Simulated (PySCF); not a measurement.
# BH₆NOSi: core binding energies at several levels of theory, part 3 of 3

PySCF 2.14.0. Atoms count from 0. Earlier steps stand in the parts before.

## (9) Core-electron binding energies: SCAN, X2C

The job: settings as JSON, then the geometry in Å.

```
{"job": {"kind": "xps", "basis": "def2-TZVP"}, "charge": 0, "multiplicity": 1}
N     -1.716258    -0.082111    -0.031895
B     -0.719461    -1.060116     0.087044
O      0.595184    -0.756711     0.332124
Si     1.562271     0.575909     0.525898
H     -2.679811    -0.327954    -0.207819
H     -1.554600     0.912716     0.058388
H     -1.022632    -2.227234    -0.029285
H      2.394124     0.772146    -0.696283
H      2.445802     0.358463     1.705009
H      0.744654     1.811591     0.753249
```

Method: delta-SCF UKS SCAN, def2-TZVP on the ionised atom, pcseg-1 elsewhere, spin-free X2C.

Log:

```text
ground state, core basis on atom 0 (N), 107 functions
  cycle   1  E = -448.48053219  |g| = 7.50e-01
  cycle   2  E = -448.17032093  |g| = 1.45e+00
  cycle   3  E = -448.58639985  |g| = 1.77e-01
  cycle   4  E = -448.59170143  |g| = 7.66e-02
  cycle   5  E = -448.59291435  |g| = 1.33e-02
  cycle   6  E = -448.59295844  |g| = 3.76e-03
  cycle   7  E = -448.59296297  |g| = 6.86e-04
  cycle   8  E = -448.59296047  |g| = 1.26e-04
  E(ground) = -448.63018037 Eh
hole in N 1s of atom 0
  cycle   1  E = -433.01668432  |g| = 1.80e+00
  cycle   2  E = -432.56480623  |g| = 1.78e+00
  cycle   3  E = -433.59845736  |g| = 4.80e-01
  cycle   4  E = -433.62548575  |g| = 3.91e-01
  cycle   5  E = -433.68423436  |g| = 3.64e-02
  cycle   6  E = -433.68477609  |g| = 4.50e-03
  cycle   7  E = -433.68478860  |g| = 2.28e-03
  cycle   8  E = -433.68479137  |g| = 6.93e-04
  cycle   9  E = -433.68479247  |g| = 2.38e-04
  E(ion) = -433.72068463 Eh   <S^2> = 0.7625   hole on atom = 1.000   binding energy = 405.708 eV
ground state, core basis on atom 1 (B), 107 functions
  cycle   1  E = -448.57963160  |g| = 3.07e-02
  cycle   2  E = -448.57960397  |g| = 2.86e-02
  cycle   3  E = -448.57979490  |g| = 6.73e-03
  cycle   4  E = -448.57980079  |g| = 3.74e-03
  cycle   5  E = -448.57980259  |g| = 3.97e-04
  E(ground) = -448.61956398 Eh
hole in B 1s of atom 1
  cycle   1  E = -440.95975488  |g| = 1.14e+00
  cycle   2  E = -439.37569618  |g| = 1.66e+00
  cycle   3  E = -441.20689450  |g| = 4.37e-01
  cycle   4  E = -441.31020187  |g| = 2.44e-01
  cycle   5  E = -441.32375003  |g| = 1.84e-01
  cycle   6  E = -441.33919039  |g| = 4.20e-02
  cycle   7  E = -441.33985472  |g| = 1.52e-02
  cycle   8  E = -441.34000905  |g| = 5.69e-03
  cycle   9  E = -441.34007971  |g| = 3.62e-03
  cycle  10  E = -441.34011720  |g| = 1.56e-03
  cycle  11  E = -441.34012400  |g| = 5.20e-04
  cycle  12  E = -441.34012434  |g| = 1.46e-04
  E(ion) = -441.38142968 Eh   <S^2> = 0.7880   hole on atom = 1.000   binding energy = 196.960 eV
ground state, core basis on atom 2 (O), 107 functions
  cycle   1  E = -448.61058627  |g| = 6.68e-02
  cycle   2  E = -448.60823492  |g| = 1.31e-01
  cycle   3  E = -448.61132294  |g| = 7.66e-03
  cycle   4  E = -448.61133259  |g| = 3.32e-03
  cycle   5  E = -448.61133552  |g| = 8.12e-04
  cycle   6  E = -448.61133539  |g| = 1.23e-04
  E(ground) = -448.64767808 Eh
hole in O 1s of atom 2
  cycle   1  E = -428.01422857  |g| = 2.14e+00
  cycle   2  E = -427.59495323  |g| = 1.94e+00
  cycle   3  E = -428.70269549  |g| = 5.27e-01
  cycle   4  E = -428.75313028  |g| = 3.45e-01
  cycle   5  E = -428.81087140  |g| = 5.60e-02
  cycle   6  E = -428.81226358  |g| = 6.32e-03
  cycle   7  E = -428.81228223  |g| = 2.97e-03
  cycle   8  E = -428.81228707  |g| = 6.98e-04
  cycle   9  E = -428.81228693  |g| = 2.10e-04
  E(ion) = -428.84999069 Eh   <S^2> = 0.7609   hole on atom = 1.000   binding energy = 538.723 eV
ground state, core basis on atom 3 (Si), 109 functions
  cycle   1  E = -448.61051131  |g| = 1.25e-01
  cycle   2  E = -448.60359161  |g| = 2.27e-01
  cycle   3  E = -448.61302580  |g| = 2.00e-02
  cycle   4  E = -448.61309851  |g| = 5.18e-03
  cycle   5  E = -448.61310132  |g| = 1.18e-03
  cycle   6  E = -448.61310265  |g| = 2.87e-04
  E(ground) = -448.61088091 Eh
hole in Si 1s of atom 3
  cycle   1  E = -379.64213455  |g| = 2.95e+00
  cycle   2  E = -378.20124346  |g| = 2.03e+00
  cycle   3  E = -378.94380105  |g| = 1.73e+00
  cycle   4  E = -380.42893138  |g| = 4.88e-01
  cycle   5  E = -380.49309834  |g| = 4.30e-01
  cycle   6  E = -380.56371179  |g| = 6.71e-02
  cycle   7  E = -380.56590093  |g| = 3.19e-02
  cycle   8  E = -380.56640766  |g| = 1.18e-02
  cycle   9  E = -380.56647376  |g| = 1.86e-03
  cycle  10  E = -380.56647630  |g| = 4.11e-04
  E(ion) = -380.57323195 Eh   <S^2> = 0.7521   hole on atom = 1.000   binding energy = 1851.399 eV
hole in Si 2p of atom 3
  cycle   1  E = -444.31912644  |g| = 1.18e+00
  cycle   2  E = -443.65102498  |g| = 1.25e+00
  cycle   3  E = -444.43018786  |g| = 5.98e-01
  cycle   4  E = -444.61380903  |g| = 1.31e-01
  cycle   5  E = -444.61991342  |g| = 1.15e-01
  cycle   6  E = -444.62508809  |g| = 4.28e-02
  cycle   7  E = -444.62582636  |g| = 1.09e-02
  cycle   8  E = -444.62588654  |g| = 4.29e-03
  cycle   9  E = -444.62590438  |g| = 1.73e-03
  cycle  10  E = -444.62590934  |g| = 5.53e-04
  cycle  11  E = -444.62591033  |g| = 1.90e-04
  E(ion) = -444.63638973 Eh   <S^2> = 0.7513   hole on atom = 1.003   binding energy = 108.151 eV
  2p3/2 = 107.906 eV   2p1/2 = 108.519 eV
```

Wall time 19 s (1 thread of Arm Neoverse V1, shared host); peak memory 0.45 GiB.

The holes in one table. −ε is the ground-state orbital energy:

```
       hole  stands for                environment  ΔSCF (eV; 2p as the shell's mean)  −ε (eV)   ⟨S²⟩
  N1s on N0          N0  nitrogen bonded to B, 2 H                             405.71    385.7  0.762
  B1s on B1          B1    boron bonded to N, O, H                             196.96    180.4  0.788
  O1s on O2          O2     oxygen bonded to B, Si                             538.72    516.4  0.761
Si1s on Si3         Si3   silicon bonded to O, 3 H                            1851.40   1795.0  0.752
Si2p on Si3         Si3   silicon bonded to O, 3 H                             108.11     96.9  0.751
```

With the spin-orbit splitting: Si3 2p3/2 107.91, 2p1/2 108.52 eV. The table gives each 2p level as the mean over the whole 2p shell (two parts 2p3/2, one part 2p1/2), which differs a little from the single hole in the log.

## (10) X-ray photoelectron lines: SCAN, non-relativistic

Same as in step 9 but for these lines:

```diff
@@ -1,2 +1,2 @@
-{"job": {"kind": "xps", "basis": "def2-TZVP"}, "charge": 0, "multiplicity": 1}
+{"job": {"kind": "xps", "x2c": false}, "charge": 0, "multiplicity": 1}
 N     -1.716258    -0.082111    -0.031895
```

With the program's defaults for keys left out, this is: delta-SCF UKS SCAN, pcX-2 on the ionised atom, pcseg-1 elsewhere, non-relativistic.

Log:

```text
ground state, core basis on atom 0 (N), 121 functions
  cycle   1  E = -447.84866266  |g| = 7.46e-01
  cycle   2  E = -447.54594476  |g| = 1.44e+00
  cycle   3  E = -447.95301588  |g| = 1.73e-01
  cycle   4  E = -447.95787894  |g| = 8.14e-02
  cycle   5  E = -447.95921277  |g| = 1.31e-02
  cycle   6  E = -447.95925305  |g| = 3.98e-03
  cycle   7  E = -447.95925732  |g| = 7.82e-04
  cycle   8  E = -447.95925916  |g| = 1.24e-04
  E(ground) = -447.99605231 Eh
hole in N 1s of atom 0
  cycle   1  E = -432.38770755  |g| = 1.85e+00
  cycle   2  E = -431.89180046  |g| = 1.98e+00
  cycle   3  E = -433.01170503  |g| = 4.29e-01
  cycle   4  E = -433.01296397  |g| = 4.05e-01
  cycle   5  E = -433.07590901  |g| = 3.88e-02
  cycle   6  E = -433.07649017  |g| = 5.48e-03
  cycle   7  E = -433.07650466  |g| = 2.65e-03
  cycle   8  E = -433.07650784  |g| = 8.10e-04
  cycle   9  E = -433.07650809  |g| = 2.51e-04
  E(ion) = -433.11211902 Eh   <S^2> = 0.7634   hole on atom = 1.000   binding energy = 405.012 eV
ground state, core basis on atom 1 (B), 121 functions
  cycle   1  E = -447.94319905  |g| = 4.19e-02
  cycle   2  E = -447.94315258  |g| = 3.11e-02
  cycle   3  E = -447.94332903  |g| = 1.47e-02
  cycle   4  E = -447.94336231  |g| = 7.17e-03
  cycle   5  E = -447.94337278  |g| = 3.65e-04
  E(ground) = -447.98359992 Eh
hole in B 1s of atom 1
  cycle   1  E = -440.32434887  |g| = 1.17e+00
  cycle   2  E = -438.63231962  |g| = 1.83e+00
  cycle   3  E = -440.60491697  |g| = 4.04e-01
  cycle   4  E = -440.67639089  |g| = 2.93e-01
  cycle   5  E = -440.70455271  |g| = 1.71e-01
  cycle   6  E = -440.71716514  |g| = 4.16e-02
  cycle   7  E = -440.71779433  |g| = 1.67e-02
  cycle   8  E = -440.71796968  |g| = 6.51e-03
  cycle   9  E = -440.71803382  |g| = 3.62e-03
  cycle  10  E = -440.71806713  |g| = 1.50e-03
  cycle  11  E = -440.71807299  |g| = 5.80e-04
  cycle  12  E = -440.71807306  |g| = 1.19e-04
  E(ion) = -440.75879227 Eh   <S^2> = 0.7958   hole on atom = 1.000   binding energy = 196.597 eV
ground state, core basis on atom 2 (O), 121 functions
  cycle   1  E = -447.97795797  |g| = 7.73e-02
  cycle   2  E = -447.97592107  |g| = 1.23e-01
  cycle   3  E = -447.97855672  |g| = 1.89e-02
  cycle   4  E = -447.97861124  |g| = 6.32e-03
  cycle   5  E = -447.97861893  |g| = 1.37e-03
  cycle   6  E = -447.97861853  |g| = 1.56e-04
  E(ground) = -448.01476844 Eh
hole in O 1s of atom 2
  cycle   1  E = -427.39642310  |g| = 2.22e+00
  cycle   2  E = -426.93948217  |g| = 2.19e+00
  cycle   3  E = -428.14026478  |g| = 4.60e-01
  cycle   4  E = -428.15180367  |g| = 3.67e-01
  cycle   5  E = -428.21788972  |g| = 5.05e-02
  cycle   6  E = -428.21902553  |g| = 7.76e-03
  cycle   7  E = -428.21905105  |g| = 2.83e-03
  cycle   8  E = -428.21905441  |g| = 8.80e-04
  cycle   9  E = -428.21905543  |g| = 2.20e-04
  E(ion) = -428.25608540 Eh   <S^2> = 0.7617   hole on atom = 1.000   binding energy = 537.661 eV
ground state, core basis on atom 3 (Si), 132 functions
  cycle   1  E = -447.98798576  |g| = 1.05e-01
  cycle   2  E = -447.98283203  |g| = 1.95e-01
  cycle   3  E = -447.98987017  |g| = 1.27e-02
  cycle   4  E = -447.98990069  |g| = 6.18e-03
  cycle   5  E = -447.98990855  |g| = 1.75e-03
  cycle   6  E = -447.98990823  |g| = 2.21e-04
  E(ground) = -447.98832016 Eh
hole in Si 1s of atom 3
  cycle   1  E = -379.20713254  |g| = 4.32e+00
  cycle   2  E = -377.75751560  |g| = 2.42e+00
  cycle   3  E = -377.64951085  |g| = 2.17e+00
  cycle   4  E = -380.09184342  |g| = 5.54e-01
  cycle   5  E = -380.14493472  |g| = 5.14e-01
  cycle   6  E = -380.24158373  |g| = 8.87e-02
  cycle   7  E = -380.24544089  |g| = 3.88e-02
  cycle   8  E = -380.24614112  |g| = 1.59e-02
  cycle   9  E = -380.24625948  |g| = 3.52e-03
  cycle  10  E = -380.24626538  |g| = 5.10e-04
  cycle  11  E = -380.24626495  |g| = 1.12e-04
  E(ion) = -380.25244706 Eh   <S^2> = 0.7524   hole on atom = 1.000   binding energy = 1843.187 eV
hole in Si 2p of atom 3
  cycle   1  E = -443.70015823  |g| = 1.22e+00
  cycle   2  E = -443.02926794  |g| = 1.33e+00
  cycle   3  E = -443.82665550  |g| = 5.88e-01
  cycle   4  E = -444.00164466  |g| = 1.30e-01
  cycle   5  E = -444.00615480  |g| = 1.18e-01
  cycle   6  E = -444.01161333  |g| = 4.20e-02
  cycle   7  E = -444.01230962  |g| = 1.14e-02
  cycle   8  E = -444.01237436  |g| = 4.47e-03
  cycle   9  E = -444.01239051  |g| = 1.67e-03
  cycle  10  E = -444.01239528  |g| = 5.70e-04
  cycle  11  E = -444.01239618  |g| = 1.95e-04
  E(ion) = -444.02232617 Eh   <S^2> = 0.7515   hole on atom = 1.003   binding energy = 107.920 eV
  2p3/2 = 107.676 eV   2p1/2 = 108.294 eV
```

Wall time 21 s (1 thread of Arm Neoverse V1, shared host); peak memory 0.45 GiB.

Binding energies by hole, beside the orbital energy of the ground state; the difference holds orbital relaxation and, for a density functional, its self-interaction error:

```
       hole  stands for                environment  ΔSCF (eV; 2p as the shell's mean)  −ε (eV)   ⟨S²⟩
  N1s on N0          N0  nitrogen bonded to B, 2 H                             405.01    385.6  0.763
  B1s on B1          B1    boron bonded to N, O, H                             196.60    180.4  0.796
  O1s on O2          O2     oxygen bonded to B, Si                             537.66    516.1  0.762
Si1s on Si3         Si3   silicon bonded to O, 3 H                            1843.19   1789.9  0.752
Si2p on Si3         Si3   silicon bonded to O, 3 H                             107.88     96.8  0.751
```

With the spin-orbit splitting: Si3 2p3/2 107.68, 2p1/2 108.29 eV. The table gives each 2p level as the mean over the whole 2p shell (two parts 2p3/2, one part 2p1/2), which differs a little from the single hole in the log.

## (11) Results

The summary covers parts 1 to 3.

| quantity | value |
| --- | --- |
| point group | C1 |
| rotational constants (main isotopes) | 16.25, 3.22, 2.78 GHz |
| N1s binding energies, SCAN/pcX-2 | N0 405.22 eV |
| B1s binding energies, SCAN/pcX-2 | B1 196.64 eV |
| O1s binding energies, SCAN/pcX-2 | O2 538.04 eV |
| Si1s binding energies, SCAN/pcX-2 | Si3 1847.54 eV |
| Si2p binding energies, SCAN/pcX-2 | Si3 107.84 eV |
| N1s binding energies, B3LYP/pcX-2 | N0 405.16 eV |
| B1s binding energies, B3LYP/pcX-2 | B1 196.96 eV |
| O1s binding energies, B3LYP/pcX-2 | O2 537.76 eV |
| Si1s binding energies, B3LYP/pcX-2 | Si3 1846.23 eV |
| Si2p binding energies, B3LYP/pcX-2 | Si3 107.84 eV |
| N1s binding energies, PBE0/pcX-2 | N0 404.66 eV |
| B1s binding energies, PBE0/pcX-2 | B1 196.26 eV |
| O1s binding energies, PBE0/pcX-2 | O2 537.29 eV |
| Si1s binding energies, PBE0/pcX-2 | Si3 1845.35 eV |
| Si2p binding energies, PBE0/pcX-2 | Si3 107.48 eV |
| N1s binding energies, PBE/pcX-2 | N0 404.33 eV |
| B1s binding energies, PBE/pcX-2 | B1 195.71 eV |
| O1s binding energies, PBE/pcX-2 | O2 537.02 eV |
| Si1s binding energies, PBE/pcX-2 | Si3 1844.16 eV |
| Si2p binding energies, PBE/pcX-2 | Si3 107.13 eV |
| N1s binding energies, HF/pcX-2 | N0 404.83 eV |
| B1s binding energies, HF/pcX-2 | B1 197.04 eV |
| O1s binding energies, HF/pcX-2 | O2 537.29 eV |
| Si1s binding energies, HF/pcX-2 | Si3 1848.56 eV |
| Si2p binding energies, HF/pcX-2 | Si3 107.37 eV |
| N1s binding energies, SCAN/pcX-1 | N0 405.23 eV |
| B1s binding energies, SCAN/pcX-1 | B1 196.67 eV |
| O1s binding energies, SCAN/pcX-1 | O2 538.17 eV |
| Si1s binding energies, SCAN/pcX-1 | Si3 1847.67 eV |
| Si2p binding energies, SCAN/pcX-1 | Si3 108.08 eV |
| N1s binding energies, SCAN/def2-TZVP | N0 405.71 eV |
| B1s binding energies, SCAN/def2-TZVP | B1 196.96 eV |
| O1s binding energies, SCAN/def2-TZVP | O2 538.72 eV |
| Si1s binding energies, SCAN/def2-TZVP | Si3 1851.40 eV |
| Si2p binding energies, SCAN/def2-TZVP | Si3 108.11 eV |
| N1s binding energies, SCAN/pcX-2, non-relativistic | N0 405.01 eV |
| B1s binding energies, SCAN/pcX-2, non-relativistic | B1 196.60 eV |
| O1s binding energies, SCAN/pcX-2, non-relativistic | O2 537.66 eV |
| Si1s binding energies, SCAN/pcX-2, non-relativistic | Si3 1843.19 eV |
| Si2p binding energies, SCAN/pcX-2, non-relativistic | Si3 107.88 eV |

Single values in the summary come from the first run of each kind that ended normally (SCAN/pcX-2), which need not be the best level. The optimisation took 11 steps and gained 0.211 eV; among the close pairs (by a distance rule), B1–O2 changed most, from 1.325 to 1.371 Å. No frequency check was run at this level, so the end point may be a saddle.
